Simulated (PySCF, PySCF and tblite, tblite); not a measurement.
# C₆H₁₃N: a path driven as pyramidal inversion, and NMR exchange, part 3 of 3

PySCF and tblite. Atoms count from 0. The steps go on from the part before.

## Step 11: Shieldings, start: PBE0/def2-SVP

The job: settings as JSON, then the geometry in Å.

```
{"job": {"kind": "nmr", "xc": "PBE0", "basis": "def2-SVP", "pop": false}, "charge": 0, "multiplicity": 1}
C     -1.363936     0.004946     1.291058
C     -0.478288     0.035897     0.047745
C     -1.334978     0.331680    -1.183949
C      0.667811     1.065348     0.185311
C      1.952022     0.214344     0.184525
N      1.635607    -0.997687    -0.553858
C      0.281308    -1.309934    -0.129121
H     -1.901405     0.945003     1.399676
H     -2.093225    -0.799396     1.215965
H     -0.765368    -0.156488     2.185074
H     -0.732751     0.303722    -2.090542
H     -1.789264     1.317756    -1.104719
H     -2.131267    -0.404101    -1.279186
H      0.671279     1.748651    -0.665090
H      0.577327     1.656618     1.094466
H      2.207914    -0.082599     1.206145
H      2.808189     0.727085    -0.252825
H      1.636482    -0.790308    -1.549482
H      0.352290    -1.822308     0.835285
H     -0.204894    -1.977549    -0.839515
```

Output:

```text
coarse grid: 15640 points
cycle   1  E = -290.5604698319  dE =  6.880e-01  |g| = 4.183e-01  |ddm| = 4.434e+00
cycle   2  E = -290.5568884340  dE =  3.581e-03  |g| = 4.534e-01  |ddm| = 1.122e+00
cycle   3  E = -290.6096042142  dE = -5.272e-02  |g| = 4.346e-02  |ddm| = 6.098e-01
cycle   4  E = -290.6099203485  dE = -3.161e-04  |g| = 1.950e-02  |ddm| = 6.605e-02
cycle   5  E = -290.6100023326  dE = -8.198e-05  |g| = 4.722e-03  |ddm| = 2.753e-02
cycle   6  E = -290.6100073443  dE = -5.012e-06  |g| = 7.214e-04  |ddm| = 6.509e-03
final grid: 148080 points
cycle   7  E = -290.6514907326  dE = -4.711e-05  |g| = 9.191e-03  |ddm| = 4.952e-02
cycle   8  E = -290.6514825957  dE =  8.137e-06  |g| = 1.086e-02  |ddm| = 2.414e-02
cycle   9  E = -290.6515134089  dE = -3.081e-05  |g| = 6.947e-04  |ddm| = 1.368e-02
cycle  10  E = -290.6515135108  dE = -1.018e-07  |g| = 2.143e-04  |ddm| = 9.645e-04
cycle  11  E = -290.6515135213  dE = -1.058e-08  |g| = 3.872e-05  |ddm| = 2.370e-04
cycle  12  E = -290.6515135216  dE = -2.472e-10  |g| = 1.943e-05  |ddm| = 6.791e-05
converged SCF energy = -290.6515135216

GIAO shielding tensors (ppm)
atom      isotropic    diamagn.    paramagn.     s11        s22        s33       span
  0 C      166.577     245.479     -78.902    152.777    156.597    190.357     37.580
  1 C      157.290     248.728     -91.437    128.151    171.012    172.709     44.557
  2 C      164.398     246.099     -81.701    145.298    157.333    190.565     45.267
  3 C      152.382     250.276     -97.893    125.802    150.480    180.865     55.063
  4 C      146.236     247.754    -101.518    105.898    150.776    182.034     76.136
  5 N      215.414     318.373    -102.959    172.881    230.525    242.835     69.955
  6 C      132.776     247.437    -114.661     98.069    138.677    161.583     63.513
  7 H       30.634      31.119      -0.485     26.816     28.056     37.031     10.215
  8 H       30.892      31.091      -0.199     26.928     28.409     37.339     10.411
  9 H       30.821      31.996      -1.174     26.622     29.067     36.776     10.154
 10 H       30.871      32.608      -1.737     26.846     29.374     36.395      9.549
 11 H       30.802      31.471      -0.668     26.944     28.479     36.984     10.040
 12 H       30.967      31.517      -0.550     27.105     28.155     37.640     10.535
 13 H       30.616      33.303      -2.687     25.815     30.143     35.888     10.073
 14 H       30.397      32.794      -2.397     26.326     29.285     35.580      9.254
 15 H       29.133      30.695      -1.562     23.758     27.655     35.984     12.226
 16 H       28.902      29.512      -0.610     24.259     26.775     35.671     11.412
 17 H       30.813      33.796      -2.983     23.913     28.467     40.060     16.148
 18 H       29.351      32.249      -2.898     23.619     29.772     34.662     11.043
 19 H       29.265      32.408      -3.143     25.417     28.553     33.825      8.408
```

It took 17 s on 1 thread of Arm Neoverse V2, shared host; peak memory 0.79 GiB.

In short: HOMO -6.31 eV, LUMO 1.50 eV; dipole 1.22 D.

## Step 12: Single-point energy, saddle of leg 1: PBE0/def2-SVP

The job: settings as JSON, then the geometry in Å.

```
{"job": {"kind": "sp", "xc": "PBE0", "basis": "def2-SVP", "pop": false}, "charge": 0, "multiplicity": 1}
C     -1.567966     0.004662     1.215387
C     -0.490425     0.021687     0.136218
C     -1.109029     0.412480    -1.206351
C      0.666683     0.971801     0.489174
C      1.863537     0.422168    -0.290200
N      1.550490    -0.969066    -0.432086
C      0.236430    -1.329090     0.009802
H     -2.025440     0.987500     1.306739
H     -2.344823    -0.714238     0.963727
H     -1.146023    -0.269457     2.179838
H     -0.359189     0.386495    -1.992092
H     -1.525544     1.416581    -1.155824
H     -1.908542    -0.276659    -1.470579
H      0.444486     2.005570     0.231468
H      0.867015     0.915413     1.559685
H      2.805752     0.579264     0.253690
H      1.961711     0.925151    -1.268543
H      2.188883    -1.628217    -0.825575
H      0.256426    -1.843398     0.988321
H     -0.264549    -1.993513    -0.704213
```

Output:

```text
coarse grid: 15640 points
cycle   1  E = -290.5567141681  dE =  7.501e-01  |g| = 4.289e-01  |ddm| = 4.422e+00
cycle   2  E = -290.5441845550  dE =  1.253e-02  |g| = 5.024e-01  |ddm| = 1.090e+00
cycle   3  E = -290.6073441667  dE = -6.316e-02  |g| = 4.293e-02  |ddm| = 6.117e-01
cycle   4  E = -290.6076253144  dE = -2.811e-04  |g| = 2.364e-02  |ddm| = 6.464e-02
cycle   5  E = -290.6077519740  dE = -1.267e-04  |g| = 2.816e-03  |ddm| = 2.477e-02
cycle   6  E = -290.6077537079  dE = -1.734e-06  |g| = 6.733e-04  |ddm| = 4.376e-03
final grid: 148080 points
cycle   7  E = -290.6487840100  dE = -5.355e-05  |g| = 9.543e-03  |ddm| = 4.744e-02
cycle   8  E = -290.6487736952  dE =  1.031e-05  |g| = 1.156e-02  |ddm| = 2.496e-02
cycle   9  E = -290.6488082914  dE = -3.460e-05  |g| = 7.781e-04  |ddm| = 1.427e-02
cycle  10  E = -290.6488084197  dE = -1.283e-07  |g| = 2.108e-04  |ddm| = 1.021e-03
cycle  11  E = -290.6488084300  dE = -1.024e-08  |g| = 3.132e-05  |ddm| = 2.410e-04
cycle  12  E = -290.6488084302  dE = -2.026e-10  |g| = 1.186e-05  |ddm| = 5.991e-05
converged SCF energy = -290.6488084302
```

Run time: 8.5 s. Hardware: 1 thread of Arm Neoverse V2, shared host; peak memory 0.6 GiB.

This run: HOMO -5.36 eV, LUMO 1.66 eV; dipole 0.25 D.

## Step 13: Shieldings, end: PBE0/def2-SVP

The job: settings as JSON, then the geometry in Å.

```
{"job": {"kind": "nmr", "xc": "PBE0", "basis": "def2-SVP", "pop": false}, "charge": 0, "multiplicity": 1}
C     -1.373167    -0.038674     1.295647
C     -0.508232     0.056375     0.041056
C     -1.381128     0.401717    -1.164756
C      0.626832     1.097631     0.201282
C      1.924087     0.299285     0.041810
N      1.514505    -0.820554    -0.783575
C      0.253259    -1.259747    -0.218678
H     -1.905520     0.895885     1.459389
H     -2.105432    -0.836974     1.191318
H     -0.762738    -0.245736     2.172346
H     -0.777460     0.403591    -2.068411
H     -1.832333     1.384024    -1.039948
H     -2.179006    -0.329096    -1.280328
H      0.554667     1.852978    -0.579313
H      0.583077     1.598760     1.166866
H      2.295436    -0.018419     1.032171
H      2.712913     0.865138    -0.456877
H      2.207603    -1.561063    -0.808014
H      0.382824    -1.808512     0.730403
H     -0.266341    -1.909164    -0.924998
```

Output:

```text
coarse grid: 15640 points
cycle   1  E = -290.5600217070  dE =  7.060e-01  |g| = 4.265e-01  |ddm| = 4.420e+00
cycle   2  E = -290.5495788603  dE =  1.044e-02  |g| = 4.900e-01  |ddm| = 1.152e+00
cycle   3  E = -290.6105880817  dE = -6.101e-02  |g| = 4.863e-02  |ddm| = 6.464e-01
cycle   4  E = -290.6109732018  dE = -3.851e-04  |g| = 2.372e-02  |ddm| = 6.918e-02
cycle   5  E = -290.6110986730  dE = -1.255e-04  |g| = 3.832e-03  |ddm| = 2.669e-02
cycle   6  E = -290.6111018161  dE = -3.143e-06  |g| = 9.564e-04  |ddm| = 5.723e-03
final grid: 148080 points
cycle   7  E = -290.6524867006  dE = -4.612e-05  |g| = 9.509e-03  |ddm| = 5.574e-02
cycle   8  E = -290.6524761020  dE =  1.060e-05  |g| = 1.158e-02  |ddm| = 2.484e-02
cycle   9  E = -290.6525109155  dE = -3.481e-05  |g| = 7.822e-04  |ddm| = 1.436e-02
cycle  10  E = -290.6525110457  dE = -1.302e-07  |g| = 2.073e-04  |ddm| = 9.897e-04
cycle  11  E = -290.6525110557  dE = -9.921e-09  |g| = 3.491e-05  |ddm| = 2.423e-04
cycle  12  E = -290.6525110559  dE = -2.281e-10  |g| = 1.539e-05  |ddm| = 5.977e-05
converged SCF energy = -290.6525110559

GIAO shielding tensors (ppm)
atom      isotropic    diamagn.    paramagn.     s11        s22        s33       span
  0 C      166.431     245.396     -78.965    151.508    157.147    190.638     39.131
  1 C      158.956     246.956     -88.001    135.280    170.178    171.408     36.127
  2 C      163.862     245.408     -81.546    142.231    157.696    191.658     49.428
  3 C      156.191     249.190     -93.000    132.831    150.253    185.489     52.658
  4 C      147.430     248.206    -100.776    119.394    140.372    182.523     63.129
  5 N      219.309     316.077     -96.768    166.632    210.132    281.162    114.531
  6 C      134.172     248.424    -114.252    112.419    132.522    157.574     45.155
  7 H       30.745      30.936      -0.191     27.087     28.241     36.907      9.820
  8 H       30.894      30.904      -0.010     26.942     28.354     37.385     10.443
  9 H       30.905      31.893      -0.988     26.736     29.152     36.828     10.092
 10 H       30.268      31.419      -1.151     25.953     29.050     35.801      9.848
 11 H       30.936      31.102      -0.166     27.179     28.576     37.053      9.874
 12 H       30.969      31.034      -0.065     27.058     28.161     37.688     10.631
 13 H       30.300      32.253      -1.954     25.462     29.667     35.769     10.308
 14 H       30.536      32.382      -1.846     26.498     29.392     35.720      9.222
 15 H       29.011      30.986      -1.975     23.846     27.528     35.660     11.814
 16 H       28.694      28.847      -0.153     24.572     26.001     35.510     10.938
 17 H       31.629      30.559       1.070     22.169     29.369     43.349     21.180
 18 H       29.282      32.909      -3.627     23.952     29.604     34.290     10.338
 19 H       29.026      32.017      -2.991     25.764     27.665     33.648      7.884
```

Run time: 17 s. Hardware: 1 thread of Arm Neoverse V2, shared host; peak memory 0.79 GiB.

Key values: HOMO -6.18 eV, LUMO 1.67 eV; dipole 0.90 D.

## Step 14: Second level: PBE0/def2-SVP + D3(BJ)

The job: settings as JSON, then the geometry in Å.

```
{"job": {"smiles": "CC1(C)CCNC1", "charge": 0, "mult": 1, "motion": "inversion", "what": "nitrogen in a ring", "atoms": [5], "drives": [{"terms": [["t", [17, 4, 6, 5], 0.3333333333333333], ["t", [4, 6, 17, 5], 0.3333333333333333], ["t", [6, 17, 4, 5], 0.3333333333333333]], "neg": true, "n": 8}], "study": "path", "level": {"kind": "nmr", "xc": "PBE0", "basis": "def2-SVP", "wide": true}, "fields": [100, 300, 400], "first": 1, "seed": 510, "kind": "pathvar"}, "charge": 0, "multiplicity": 1}
C     -1.363936     0.004946     1.291058
C     -0.478288     0.035897     0.047745
C     -1.334978     0.331680    -1.183949
C      0.667811     1.065348     0.185311
C      1.952022     0.214344     0.184525
N      1.635607    -0.997687    -0.553858
C      0.281308    -1.309934    -0.129121
H     -1.901405     0.945003     1.399676
H     -2.093225    -0.799396     1.215965
H     -0.765368    -0.156488     2.185074
H     -0.732751     0.303722    -2.090542
H     -1.789264     1.317756    -1.104719
H     -2.131267    -0.404101    -1.279186
H      0.671279     1.748651    -0.665090
H      0.577327     1.656618     1.094466
H      2.207914    -0.082599     1.206145
H      2.808189     0.727085    -0.252825
H      1.636482    -0.790308    -1.549482
H      0.352290    -1.822308     0.835285
H     -0.204894    -1.977549    -0.839515
```

Output:

```text
stationary points (kcal/mol above the start)
  n  kind          group   xTB      DFT    lowest mode
  0  minimum      C1       0.00     0.00      52.3
  1  saddle       C1       5.86     1.73    -579.8
  2  minimum      C1       1.17    -0.54      24.4

GFN2-xTB energies: T/K, barrier G, reaction G (kcal/mol), k forward, k back (1/s)
 150.00     4.24     0.74   2.07e+06   2.47e+07
 200.00     4.20     0.70   1.07e+08   6.27e+08
 250.00     4.15     0.67   1.22e+09   4.66e+09
 298.15     4.10     0.63   6.09e+09   1.77e+10
 350.00     4.05     0.59   2.15e+10   5.04e+10
 400.00     4.01     0.56    5.4e+10   1.09e+11
 500.00     3.92     0.49   2.01e+11   3.29e+11

revPBE/pcSseg-1 + D3(BJ) energies: T/K, barrier G, reaction G (kcal/mol), k forward, k back (1/s)
 150.00     1.85    -0.34   6.34e+09   2.05e+09
 200.00     1.81    -0.37   4.41e+10   1.72e+10
 250.00     1.76    -0.41   1.51e+11    6.6e+10
 298.15     1.71    -0.44   3.45e+11   1.63e+11
 350.00     1.66    -0.48    6.7e+11   3.35e+11
 400.00     1.61    -0.52    1.1e+12   5.71e+11
 500.00     1.53    -0.59   2.24e+12   1.24e+12

PBE0/def2-SVP + D3(BJ) energies: T/K, barrier G, reaction G (kcal/mol), k forward, k back (1/s)
 150.00     0.11    -0.97   2.15e+12   8.35e+10
 200.00     0.07    -1.00   3.48e+12   2.78e+11
 250.00     0.02    -1.04   4.96e+12   6.12e+11
 298.15    -0.02    -1.07   6.47e+12   1.05e+12
 350.00    -0.08    -1.11   8.13e+12   1.64e+12
 400.00    -0.12    -1.15   9.73e+12   2.29e+12
 500.00    -0.21    -1.22   1.28e+13   3.77e+12
```

It took 2.7 min on 1 thread of Arm Neoverse V2, shared host; peak memory 0.79 GiB. This counts the runs that the step sums up.

Barriers by level (kcal/mol; entropies in cal/(mol K)). Zero-point and thermal terms come from xTB in every row. ΔG‡ leaves symmetry out; the rate counts one path; effective ΔG‡, where given, is the barrier that would give that rate by Eyring's equation alone:

| level | ΔE‡ | with zero-point | ΔH‡ | ΔS‡ | ΔG‡ (298 K) | ΔE of reaction | k at 298 K (1/s) | effective ΔG‡ |
| --- | --- | --- | --- | --- | --- | --- | --- | --- |
| GFN2-xTB | 5.86 | 4.24 | 4.28 | 0.6 | 4.10 | 1.17 | 6.1e+09 | 4.10 |
| revPBE/pcSseg-1 + D3(BJ) | 3.47 | 1.85 | 1.89 | 0.6 | 1.71 | 0.09 | 3.4e+11 | 1.71 |
| PBE0/def2-SVP + D3(BJ) | 1.73 | 0.11 | 0.15 | 0.6 | -0.02 | -0.54 | – | – |

Where the barrier is not positive, the rates in the log have no meaning.

## Step 15: What came out

What follows sums up all 3 parts.

```
                          quantity                             value
barrier (revPBE/pcSseg-1 + D3(BJ))  ΔE‡ 3.5, ΔG‡(298 K) 1.7 kcal/mol
                barrier (GFN2-xTB)                  ΔE‡ 5.9 kcal/mol
                     rate at 298 K                       3.4e+11 s⁻¹
                   end of the path       0.1 kcal/mol from the start
```

In words: The barrier is 3.5 kcal/mol at the DFT level (xTB: 5.9); with thermal terms and the count of paths the DFT value gives a rate of 3.4e+11 s⁻¹ at 298 K. An error of 1.4 kcal/mol changes that rate tenfold. It was not proven that each saddle links the two ends. PBE0/def2-SVP + D3(BJ) moves the barrier from 3.5 to 1.7 kcal/mol.
